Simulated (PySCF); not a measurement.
**C5H6F2O: a tour of settings**

Which settings matter for C5H6F2O (`FC(F)/C=C\[C@@H]1CO1`)?

Computed with PySCF 2.14.0, with density-fitted response routines of our own, on a single molecule, in the gas phase or a continuum. Atoms are numbered from 0 throughout.

1 further run of the same task is left out (it didn't finish).

**1. The starting structure**

14 atoms, charge 0, multiplicity 1; geometry from: GFN2-xTB.

Bonds of the start (Å): F0–C1 1.37, C1–F2 1.36, C1–C3 1.50, C3–C4 1.33, C4–C5 1.48, C5–C6 1.47, C6–O7 1.39, O7–C5 1.40, C1–H8 1.10, C3–H9 1.08, C4–H10 1.08, C5–H11 1.09, C6–H12 1.08, C6–H13 1.08.

**2. Indirect couplings: PBE0/def2-SVPD in water**

The job: settings as JSON, then the geometry in Å.

```
{"job": {"kind": "j", "xc": "PBE0", "basis": "def2-SVPD", "solvent": "water", "scf": {"damp": 0.3}}, "charge": 0, "multiplicity": 1}
F     -0.797947     2.135871    -0.138393
C     -1.443741     0.942099    -0.304249
F     -2.764994     1.244081    -0.338410
C     -1.151702     0.027977     0.847193
C     -0.125837    -0.809176     0.929877
C      0.934575    -1.056302    -0.070911
C      1.781731     0.027645    -0.601757
O      0.806289    -0.588974    -1.383597
H     -1.153915     0.542075    -1.285576
H     -1.850336     0.118266     1.666286
H     -0.013588    -1.404400     1.825727
H      1.393047    -2.039844     0.009354
H      2.809453    -0.190375    -0.868453
H      1.576289     1.050586    -0.309257
```

Level: PBE0/def2-SVPD indirect spin-spin coupling, non-relativistic, IEF-PCM water.

Command:

```sh
$ OMP_NUM_THREADS=1 python probes_run.py task.json out
```

This one command runs all jobs of the session in turn.

The log of the run:

```text
damping 0.30 in the first 6 cycles
final grid: 122688 points
cycle   1  E = -468.0682238768  dE =  1.254e+00  |g| = 7.530e-01  |ddm| = 5.965e+00
cycle   2  E = -468.1188124344  dE = -5.059e-02  |g| = 5.488e-01  |ddm| = 1.557e+00
cycle   3  E = -468.1399202773  dE = -2.111e-02  |g| = 4.244e-01  |ddm| = 1.004e+00
cycle   4  E = -468.1508678153  dE = -1.095e-02  |g| = 3.404e-01  |ddm| = 7.901e-01
cycle   5  E = -468.1576935662  dE = -6.826e-03  |g| = 2.776e-01  |ddm| = 6.437e-01
cycle   6  E = -468.1343860226  dE =  2.331e-02  |g| = 4.520e-01  |ddm| = 7.858e-01
cycle   7  E = -468.0796305903  dE =  5.476e-02  |g| = 7.179e-01  |ddm| = 1.207e+00
cycle   8  E = -468.1712649885  dE = -9.163e-02  |g| = 2.073e-02  |ddm| = 7.069e-01
cycle   9  E = -468.1712993229  dE = -3.433e-05  |g| = 1.475e-02  |ddm| = 3.891e-02
cycle  10  E = -468.1713391230  dE = -3.980e-05  |g| = 1.307e-03  |ddm| = 1.905e-02
cycle  11  E = -468.1713394859  dE = -3.629e-07  |g| = 5.237e-04  |ddm| = 3.090e-03
cycle  12  E = -468.1713395503  dE = -6.435e-08  |g| = 9.775e-05  |ddm| = 9.442e-04
cycle  13  E = -468.1713395524  dE = -2.122e-09  |g| = 2.496e-05  |ddm| = 2.438e-04
cycle  14  E = -468.1713395526  dE = -1.539e-10  |g| = 4.680e-06  |ddm| = 6.304e-05
converged SCF energy = -468.1713395526

Indirect spin-spin couplings (Hz)
  i      j    bonds     total        FC       PSO       DSO        SD
  0 F    1 C    1   -352.519  -361.713    -3.552     1.155    11.591
  0 F    2 F    2    557.923   384.556   106.542    -0.378    67.203
  0 F    3 C    2     26.055    29.471    -3.675     0.096     0.162
  0 F    4 C    3     36.654    36.272     0.910    -0.084    -0.444
  0 F    5 C    4    -10.614   -10.656     0.067    -0.038     0.013
  0 F    6 C    5     12.571    11.898     0.321     0.138     0.214
  0 F    7 O    5     -0.368    -0.270    -0.161    -0.030     0.093
  0 F    8 H    2     76.098    79.478     0.413    -0.437    -3.356
  0 F    9 H    3      5.761     5.917     0.211    -0.778     0.410
  0 F   10 H    4    -10.154   -10.790     1.130    -1.164     0.669
  0 F   11 H    5      5.239     5.588     1.012    -1.222    -0.140
  0 F   12 H    6     -0.576    -0.389     0.556    -0.707    -0.036
  0 F   13 H    6      1.780     1.319    -1.946     1.952     0.455
  1 C    2 F    1   -347.688  -352.798    -6.869     1.113    10.867
  1 C    3 C    1    121.283   122.322    -1.390     0.350         -
  1 C    4 C    2     -0.955    -1.046     0.050     0.040         -
  1 C    5 C    3      6.778     6.757    -0.036     0.058         -
  1 C    6 C    4     -1.988    -2.046     0.020     0.038         -
  1 C    7 O    4     -6.759    -6.654    -0.050    -0.056         -
  1 C    8 H    1    236.224   235.454    -0.807     1.577         -
  1 C    9 H    2     -5.924    -5.803    -0.177     0.056         -
  1 C   10 H    3     16.118    16.217     0.228    -0.327         -
  1 C   11 H    4     -1.049    -1.001     0.184    -0.232         -
  1 C   13 H    5      0.453     0.304    -0.189     0.338         -
  2 F    3 C    2     68.293    67.910    -0.747     0.067     1.063
  2 F    4 C    3     26.610    23.751     2.761    -0.286     0.383
  2 F    5 C    4     -2.442    -2.285     0.045    -0.207     0.005
  2 F    6 C    5      1.449     1.493     0.148    -0.234     0.043
  2 F    7 O    5     -4.340    -4.727     0.549     0.063    -0.225
  2 F    8 H    2     75.072    78.155     0.615    -0.659    -3.039
  2 F    9 H    3     22.990    23.812    -0.846     0.435    -0.412
  2 F   10 H    4      1.102     0.989     1.215    -1.200     0.097
  2 F   11 H    5      2.034     2.392     0.740    -1.120     0.022
  2 F   13 H    6     -0.563    -0.094     0.185    -0.758     0.105
  3 C    4 C    1    191.219   199.802    -8.818     0.234         -
  3 C    5 C    2    -10.087    -9.837    -0.259     0.009         -
  3 C    6 C    3      8.503     8.534    -0.020    -0.012         -
  3 C    7 O    3      0.018    -0.042     0.066    -0.007         -
  3 C    8 H    2      0.880     1.128    -0.278     0.030         -
  3 C    9 H    1    208.896   207.884    -0.046     1.058         -
  3 C   10 H    2     -9.303    -7.639    -1.335    -0.328         -
  3 C   11 H    3      8.422     8.597     0.233    -0.407         -
  3 C   12 H    4      0.429     0.558     0.222    -0.352         -
  3 C   13 H    4     -0.729    -0.734    -0.158     0.163         -
  4 C    5 C    1    123.854   125.202    -1.644     0.296         -
  4 C    6 C    2     -7.817    -7.655    -0.162    -0.001         -
  4 C    7 O    2     -3.840    -4.064     0.219     0.005         -
  4 C    8 H    3      2.675     2.925    -0.336     0.086         -
  4 C    9 H    2     -8.145    -6.448    -1.350    -0.347         -
  4 C   10 H    1    205.647   204.879    -0.153     0.921         -
  4 C   11 H    2      1.305     1.671    -0.268    -0.097         -
  4 C   12 H    3      0.522     0.676     0.243    -0.397         -
  4 C   13 H    3      2.440     2.403    -0.080     0.117         -
  5 C    6 C    1     58.865    58.947    -0.331     0.249         -
  5 C    7 O    1     33.183    33.549    -0.236    -0.131         -
  5 C    8 H    4     -0.586    -0.669    -0.120     0.202         -
  5 C    9 H    3     14.726    14.909     0.190    -0.373         -
  5 C   10 H    2      4.337     4.580    -0.223    -0.020         -
  5 C   11 H    1    223.192   222.124    -0.127     1.195         -
  5 C   12 H    2     -4.277    -4.251     0.255    -0.281         -
  5 C   13 H    2     -5.254    -5.237     0.203    -0.221         -
  6 C    7 O    1     32.710    32.739     0.084    -0.113         -
  6 C    8 H    5      0.910     0.868    -0.058     0.100         -
  6 C    9 H    4     -2.999    -2.905     0.226    -0.320         -
  6 C   10 H    3      1.692     1.829     0.183    -0.319         -
  6 C   11 H    2     -6.484    -6.437     0.239    -0.286         -
  6 C   12 H    1    223.101   222.288    -0.150     0.963         -
  6 C   13 H    1    221.366   220.559    -0.256     1.063         -
  7 O    8 H    5      0.961     0.920     0.456    -0.415         -
  7 O    9 H    4      0.326     0.238    -0.104     0.191         -
  7 O   10 H    3     -4.155    -4.430     0.010     0.265         -
  7 O   11 H    2     -7.079    -6.545    -0.706     0.172         -
  7 O   12 H    2     -6.033    -5.524    -0.716     0.208         -
  7 O   13 H    2     -6.602    -6.069    -0.701     0.169         -
  8 H    9 H    3      4.163     4.958     1.629    -2.424         -
  8 H   10 H    4     -1.586    -1.055     1.029    -1.560         -
  8 H   11 H    5     -0.279    -0.006     0.743    -1.015         -
  8 H   12 H    6     -0.310    -0.046     0.765    -1.029         -
  8 H   13 H    6      0.284    -0.011    -0.764     1.059         -
  9 H   10 H    3     10.405    10.646    -0.086    -0.155         -
  9 H   11 H    4     -0.818    -0.364     1.093    -1.547         -
  9 H   12 H    5     -0.542    -0.120     1.055    -1.478         -
 10 H   11 H    3      3.254     3.095    -0.081     0.239         -
 10 H   12 H    4     -0.366     0.008     0.964    -1.337         -
 10 H   13 H    4     -0.427    -0.088     0.735    -1.074         -
 11 H   12 H    3      2.803     2.825     0.204    -0.225         -
 11 H   13 H    3      0.375     1.207     2.007    -2.839         -
 12 H   13 H    2     -0.444     0.289     2.025    -2.758         -
```

Wall time 2.7 min (1 thread of Intel Xeon at 2.50GHz, shared host); peak memory 0.99 GiB.

This basis has no tight s functions, so the Fermi-contact terms are rough.

A choice of the couplings up to four bonds, sorted by the number of bonds; isotopes 13C, 19F, 1H, 17O:

| pair | bonds | J (Hz) | Fermi contact (Hz) | dihedral (°) |
| --- | --- | --- | --- | --- |
| F0–C1 | 1 | -352.5 | -361.7 | – |
| C1–F2 | 1 | -347.7 | -352.8 | – |
| C1–H8 | 1 | 236.2 | 235.5 | – |
| C5–H11 | 1 | 223.2 | 222.1 | – |
| C6–H12 | 1 | 223.1 | 222.3 | – |
| C6–H13 | 1 | 221.4 | 220.6 | – |
| C3–H9 | 1 | 208.9 | 207.9 | – |
| C4–H10 | 1 | 205.6 | 204.9 | – |
| C3–C4 | 1 | 191.2 | 199.8 | – |
| F0–F2 | 2 | 557.9 | 384.6 | – |
| F0–H8 | 2 | 76.1 | 79.5 | – |
| F2–H8 | 2 | 75.1 | 78.2 | – |
| F2–C3 | 2 | 68.3 | 67.9 | – |
| F0–C3 | 2 | 26.1 | 29.5 | – |
| C3–C5 | 2 | -10.1 | -9.8 | – |
| C3–H10 | 2 | -9.3 | -7.6 | – |
| C4–H9 | 2 | -8.1 | -6.4 | – |
| C4–C6 | 2 | -7.8 | -7.7 | – |
| F0–C4 | 3 | 36.7 | 36.3 | -88 |
| F2–C4 | 3 | 26.6 | 23.8 | 156 |
| F2–H9 | 3 | 23.0 | 23.8 | -26 |
| C1–H10 | 3 | 16.1 | 16.2 | 179 |
| C5–H9 | 3 | 14.7 | 14.9 | -179 |
| H9–H10 | 3 | 10.4 | 10.6 | 1 |
| C3–C6 | 3 | 8.5 | 8.5 | 56 |
| C3–H11 | 3 | 8.4 | 8.6 | -155 |
| C1–C5 | 3 | 6.8 | 6.8 | -1 |
| F0–C5 | 4 | -10.6 | -10.7 | – |
| F0–H10 | 4 | -10.2 | -10.8 | – |
| C1–O7 | 4 | -6.8 | -6.7 | – |
| C6–H9 | 4 | -3.0 | -2.9 | – |
| F2–C5 | 4 | -2.4 | -2.3 | – |
| C1–C6 | 4 | -2.0 | -2.0 | – |
| H8–H10 | 4 | -1.6 | -1.1 | – |
| F2–H10 | 4 | 1.1 | 1.0 | – |
| C1–H11 | 4 | -1.0 | -1.0 | – |

The spin-dipole term was solved for some atoms only; pairs without it lack that part.

The response was solved for the nuclei of C, F, H alone, so couplings that need other nuclei can be missing.

Quadrupole couplings from the field gradients of the same density:

| atom | isotope | eQq/h (MHz) | η |
| --- | --- | --- | --- |
| O7 | 17O | 11.9 | 0.10 |

**3. Spin-spin couplings: KT2/MINI**

Settings changed since step 2:

```diff
@@ -1,2 +1,2 @@
-{"job": {"kind": "j", "xc": "PBE0", "basis": "def2-SVPD", "solvent": "water", "scf": {"damp": 0.3}}, "charge": 0, "multiplicity": 1}
+{"job": {"kind": "j", "xc": "KT2", "basis": "MINI"}, "charge": 0, "multiplicity": 1}
 F     -0.797947     2.135871    -0.138393
```

With the program's defaults for keys left out, this is: KT2/MINI indirect spin-spin coupling, non-relativistic, gas phase.

The log of the run:

```text
coarse grid: 12408 points
cycle   1  E = -472.3306508423  dE =  1.515e+00  |g| = 6.481e-01  |ddm| = 5.773e+00
cycle   2  E = -472.1084366799  dE =  2.222e-01  |g| = 1.093e+00  |ddm| = 2.775e+00
cycle   3  E = -472.4747305182  dE = -3.663e-01  |g| = 1.334e-01  |ddm| = 1.799e+00
cycle   4  E = -472.4799515374  dE = -5.221e-03  |g| = 4.547e-02  |ddm| = 2.695e-01
cycle   5  E = -472.4803474512  dE = -3.959e-04  |g| = 2.762e-02  |ddm| = 1.002e-01
cycle   6  E = -472.4806165726  dE = -2.691e-04  |g| = 4.832e-03  |ddm| = 5.065e-02
cycle   7  E = -472.4806250960  dE = -8.523e-06  |g| = 6.985e-04  |ddm| = 9.493e-03
final grid: 122688 points
cycle   8  E = -472.5060872515  dE = -3.366e-05  |g| = 1.485e-03  |ddm| = 2.397e-02
cycle   9  E = -472.5060865229  dE =  7.286e-07  |g| = 2.093e-03  |ddm| = 5.599e-03
cycle  10  E = -472.5060878605  dE = -1.338e-06  |g| = 6.822e-04  |ddm| = 4.072e-03
cycle  11  E = -472.5060880147  dE = -1.543e-07  |g| = 2.111e-04  |ddm| = 1.400e-03
cycle  12  E = -472.5060880299  dE = -1.515e-08  |g| = 4.572e-05  |ddm| = 3.906e-04
cycle  13  E = -472.5060880306  dE = -7.454e-10  |g| = 6.517e-06  |ddm| = 9.024e-05
converged SCF energy = -472.5060880306

Indirect spin-spin couplings (Hz)
  i      j    bonds     total        FC       PSO       DSO        SD
  0 F    1 C    1   -310.833  -289.022   -26.913     1.417     3.686
  0 F    2 F    2    521.269   -36.464   366.035     0.100   191.600
  0 F    3 C    2      7.200     7.879    -1.902     0.155     1.069
  0 F    4 C    3     -0.535     1.190    -0.148    -0.057    -1.520
  0 F    6 C    5      2.010     1.125     0.484     0.141     0.260
  0 F    7 O    5     -2.613    -0.471    -2.182    -0.035     0.076
  0 F    8 H    2     25.395    22.616     6.629     0.130    -3.980
  0 F    9 H    3      0.902    -0.709     2.105    -0.584     0.090
  0 F   10 H    4      1.615     0.520     1.153    -1.050     0.991
  0 F   11 H    5     -0.155     0.241     0.976    -1.132    -0.241
  0 F   12 H    6     -0.830    -0.272     0.183    -0.645    -0.097
  0 F   13 H    6     -0.857    -1.638    -1.491     1.832     0.440
  1 C    2 F    1   -312.621  -286.223   -30.979     1.392     3.189
  1 C    3 C    1     21.042    22.226    -1.549     0.366         -
  1 C    4 C    2     -1.611    -1.590    -0.067     0.045         -
  1 C    5 C    3      1.519     1.467    -0.004     0.056         -
  1 C    6 C    4     -0.392    -0.455     0.026     0.037         -
  1 C    7 O    4     -1.837    -1.700    -0.083    -0.053         -
  1 C    8 H    1     87.197    85.352    -0.004     1.849         -
  1 C    9 H    2     -2.688    -2.675    -0.131     0.118         -
  1 C   10 H    3      5.935     6.182     0.048    -0.295         -
  1 C   11 H    4     -0.538    -0.406     0.084    -0.215         -
  1 C   13 H    5      0.382     0.084    -0.023     0.321         -
  2 F    3 C    2     20.013    13.391     4.368     0.131     2.123
  2 F    4 C    3      2.961    -1.220     3.966    -0.247     0.462
  2 F    5 C    4      0.236     0.020     0.405    -0.184    -0.005
  2 F    6 C    5      0.384    -0.073     0.530    -0.213     0.140
  2 F    8 H    2     23.907    21.486     6.374    -0.060    -3.893
  2 F    9 H    3      0.777    -1.404     1.942     0.560    -0.321
  2 F   10 H    4      1.066     0.201     1.757    -1.082     0.190
  2 F   11 H    5      0.614     0.531     1.135    -1.029    -0.023
  2 F   13 H    6      0.702    -0.163     1.413    -0.683     0.135
  3 C    4 C    1     32.596    40.954    -8.631     0.272         -
  3 C    5 C    2     -3.455    -3.195    -0.274     0.015         -
  3 C    6 C    3      2.076     2.179    -0.093    -0.010         -
  3 C    7 O    3      0.931     0.891     0.048    -0.008         -
  3 C    8 H    2      0.973     1.058    -0.180     0.094         -
  3 C    9 H    1     84.708    83.623    -0.184     1.270         -
  3 C   10 H    2     -5.878    -3.974    -1.661    -0.242         -
  3 C   11 H    3      3.209     3.659    -0.079    -0.371         -
  3 C   13 H    4     -0.336    -0.377    -0.119     0.160         -
  4 C    5 C    1     23.858    25.546    -1.997     0.310         -
  4 C    6 C    2     -2.120    -1.975    -0.148     0.004         -
  4 C    7 O    2     -0.921    -1.196     0.276    -0.002         -
  4 C    8 H    3      0.651     0.848    -0.302     0.105         -
  4 C    9 H    2     -5.293    -3.376    -1.657    -0.260         -
  4 C   10 H    1     84.027    82.952    -0.080     1.156         -
  4 C   11 H    2      0.135     0.441    -0.266    -0.040         -
  4 C   12 H    3     -0.353    -0.024     0.038    -0.367         -
  4 C   13 H    3      0.251     0.182    -0.054     0.123         -
  5 C    6 C    1     12.605    12.739    -0.409     0.275         -
  5 C    7 O    1     24.408    23.525     1.047    -0.164         -
  5 C    9 H    3      6.065     6.431    -0.023    -0.343         -
  5 C   10 H    2      0.385     0.615    -0.255     0.025         -
  5 C   11 H    1     89.299    87.872     0.031     1.396         -
  5 C   12 H    2     -1.794    -1.685     0.101    -0.209         -
  5 C   13 H    2     -2.199    -2.113     0.064    -0.149         -
  6 C    7 O    1     24.264    23.318     1.092    -0.146         -
  6 C    8 H    5      0.248     0.207    -0.055     0.096         -
  6 C    9 H    4     -1.243    -0.975     0.032    -0.300         -
  6 C   10 H    3      0.452     0.746    -0.002    -0.292         -
  6 C   11 H    2     -2.226    -2.051     0.044    -0.218         -
  6 C   12 H    1     83.752    82.816    -0.240     1.176         -
  6 C   13 H    1     85.350    84.351    -0.273     1.271         -
  7 O    8 H    5      1.456     1.741     0.089    -0.375         -
  7 O   10 H    3      0.015    -0.342     0.124     0.233         -
  7 O   11 H    2     -3.147    -2.588    -0.666     0.107         -
  7 O   12 H    2     -2.928    -2.422    -0.647     0.142         -
  7 O   13 H    2     -2.793    -2.306    -0.590     0.102         -
  8 H    9 H    3      3.492     5.163     0.486    -2.158         -
  8 H   10 H    4     -1.830    -0.651     0.251    -1.429         -
  8 H   11 H    5     -0.734     0.010     0.210    -0.953         -
  8 H   12 H    6     -0.745     0.040     0.188    -0.972         -
  8 H   13 H    6      0.751    -0.044    -0.254     1.049         -
  9 H   10 H    3      5.790     6.236    -0.450     0.004         -
  9 H   11 H    4     -1.029     0.141     0.261    -1.431         -
  9 H   12 H    5     -1.211    -0.085     0.261    -1.388         -
  9 H   13 H    5     -0.473     0.150     0.130    -0.754         -
 10 H   11 H    3      1.270     1.005    -0.107     0.372         -
 10 H   12 H    4     -1.073    -0.092     0.255    -1.236         -
 10 H   13 H    4     -0.917    -0.131     0.187    -0.973         -
 11 H   12 H    3     -0.028     0.097    -0.036    -0.088         -
 11 H   13 H    3     -1.452     0.582     0.551    -2.585         -
 12 H   13 H    2     -3.193    -1.569     0.561    -2.185         -
```

Run time: 26 s. Hardware: 1 thread of Intel Xeon at 2.50GHz, shared host.

This basis has no tight s functions, so the Fermi-contact terms are rough.

This run: J(F0,F2) 521.3 Hz, J(C1,F2) -312.6 Hz, J(F0,C1) -310.8 Hz.

[end of part 1 of 2]
